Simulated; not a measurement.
# CH4BrFGe: atomisation energy from a Python script

How much energy holds CH4BrFGe together? The task is an atomisation energy, for CH4BrFGe. SMILES: [CH3][GeH]([F])[Br].

All numbers are computed with an electronic-structure code through its Python package. Level of theory: CAM-B3LYP/cc-pVDZ.

### 1 The system

Bond lengths: C1–Ge2 1.892 Å, Ge2–F3 1.727 Å, Ge2–Br4 2.258 Å, C1–H5 1.171 Å, C1–H6 1.125 Å, C1–H7 1.122 Å, Ge2–H8 1.575 Å. Angles: C1–Ge2–F3 108.2°, C1–Ge2–Br4 111.4°, C1–Ge2–H8 109.0°, F3–Ge2–Br4 108.6°, F3–Ge2–H8 109.0°, Br4–Ge2–H8 110.5°, Ge2–C1–H5 109.5°, Ge2–C1–H6 113.0°, Ge2–C1–H7 113.0°, H5–C1–H6 105.2°, H5–C1–H7 107.1°, H6–C1–H7 108.7°.

The script reads ch4brfge.xyz:

```xyz
8

C    -0.21650    0.97190    0.19310
Ge    0.33410   -0.79560   -0.19730
F     1.39370   -1.32220    1.06090
Br   -1.42760   -2.20500   -0.29260
H    -0.95110    1.34460   -0.63940
H    -0.79660    1.04910    1.15350
H     0.63770    1.69830    0.22970
H     1.11830   -0.79810   -1.56370
```

### 2 The script

ch4brfge_tae.py reads:

```python
"""Energy to split CH4BrFGe into its atoms."""

from collections import Counter

import dft as az

BASIS_SET = "cc-pVDZ"
XC = "CAM-B3LYP"


def energy_of(molecule, charge=0, unpaired=0):
    calc = molecule.calculation().basis(gaussian=BASIS_SET).functional(XC)
    if charge:
        calc = calc.charge(charge)
    if unpaired:
        calc = calc.spin("collinear", total=unpaired)
    report = calc.run(threads=1).report
    if report["published_state_doubts"]:
        print("  doubts:", report["published_state_doubts"])
    return report["free_energy_ev"]


def main() -> None:
    system = az.Crystal.molecule_from_extxyz("ch4brfge.xyz")

    # unpaired electrons of the ground-state atoms
    unpaired = {"C": 2, "Ge": 2, "F": 1, "Br": 1, "H": 1}
    counts = Counter(site.symbol for site in system.cartesian_sites)
    atom_energy = {s: energy_of(az.Crystal.molecule().atom(s, (0, 0, 0)), 0, unpaired[s]) for s in counts}
    whole = energy_of(system, 0, 0)
    for s, e in atom_energy.items():
        print(f"{s:2s} x{counts[s]}  {e:14.5f} eV")
    print(f"CH4BrFGe: {whole:.5f} eV")
    split = sum(counts[s] * e for s, e in atom_energy.items()) - whole
    print(f"atomisation energy (no zero-point term): {split:.3f} eV, {split / sum(counts.values()):.3f} eV an atom")


if __name__ == "__main__":
    main()
```

### 3 The calls as engine input

The engine receives this input (first run):

```yaml
crystal:
  periodic: [false, false, false]
  atoms:
    - { symbol: C, position_ang: [0.0, 0.0, 0.0] }
basis:
  gaussian:
    orbitals: cc-pVDZ
hamiltonian:
  xc: cam_b3lyp
magnetization:
  spin_polarized: true
  initial_magnetization: 2.0
```

### 4 The run

Run with:

```console
> python ch4brfge_tae.py
```

Log:

```text
C  x1     -1029.38945 eV
Ge x1    -56518.32195 eV
F  x1     -2713.04305 eV
Br x1    -70047.83790 eV
H  x4       -13.54839 eV
CH4BrFGe: -130389.66201 eV
atomisation energy (no zero-point term): 26.876 eV, 3.360 eV an atom
```

Wall time 9.1 s (1 thread of Arm Neoverse V1, shared host); peak memory 0.35 GiB.

### 5 Inputs of later runs

The engine's inputs for some of the other runs:

Run 2, against run 1:

```diff
@@ -4 +4 @@
-    - { symbol: C, position_ang: [0.0, 0.0, 0.0] }
+    - { symbol: Ge, position_ang: [0.0, 0.0, 0.0] }
```

Run 4, against run 1:

```diff
@@ -4 +4 @@
-    - { symbol: C, position_ang: [0.0, 0.0, 0.0] }
+    - { symbol: Br, position_ang: [0.0, 0.0, 0.0] }
@@ -12 +12 @@
-  initial_magnetization: 2.0
+  initial_magnetization: 1.0
```

Run 6, against run 1:

```diff
@@ -4 +4,8 @@
-    - { symbol: C, position_ang: [0.0, 0.0, 0.0] }
+    - { symbol: C, position_ang: [-0.2165, 0.9719, 0.1931] }
+    - { symbol: Ge, position_ang: [0.3341, -0.7956, -0.1973] }
+    - { symbol: F, position_ang: [1.3937, -1.3222, 1.0609] }
+    - { symbol: Br, position_ang: [-1.4276, -2.205, -0.2926] }
+    - { symbol: H, position_ang: [-0.9511, 1.3446, -0.6394] }
+    - { symbol: H, position_ang: [-0.7966, 1.0491, 1.1535] }
+    - { symbol: H, position_ang: [0.6377, 1.6983, 0.2297] }
+    - { symbol: H, position_ang: [1.1183, -0.7981, -1.5637] }
@@ -10,3 +16,0 @@
-magnetization:
-  spin_polarized: true
-  initial_magnetization: 2.0
```

### 6 The runs side by side

One row for each of the 6 runs:

| run | system | unpaired or total moment | energy (eV) | <S²> | SCF cycles | CPU time (s) |
| --- | --- | --- | --- | --- | --- | --- |
| 1 | C | 2 | -1029.3894 | 2.00 | 11 | 0.17 |
| 2 | Ge | 2 | -56518.3220 | 2.00 | 10 | 0.46 |
| 3 | F | 1 | -2713.0430 | 0.75 | 11 | 0.17 |
| 4 | Br | 1 | -70047.8379 | 0.75 | 11 | 0.46 |
| 5 | H | 1 | -13.5484 | 0.75 | 8 | 0.09 |
| 6 | CH4BrFGe | not set | -130389.6620 | 0.00 | 17 | 7.2 |

Totals carry meaning only in balanced differences at one level of theory.

### 7 Outcome

| quantity | value |
| --- | --- |
| atomisation energy, no zero point | 26.876 eV |
| runs compared | 6 |

Zero-point motion and spin-orbit terms of the atoms are left out, and both would lower it. 26.876 eV from the electronic energies, without the zero-point term. The geometry is a force-field or estimated start, not a minimum of this method, and the basis set is short of its limit. All parts are taken at fixed geometry, without zero-point energy. The spin-orbit lowering of heavy atoms is left out.
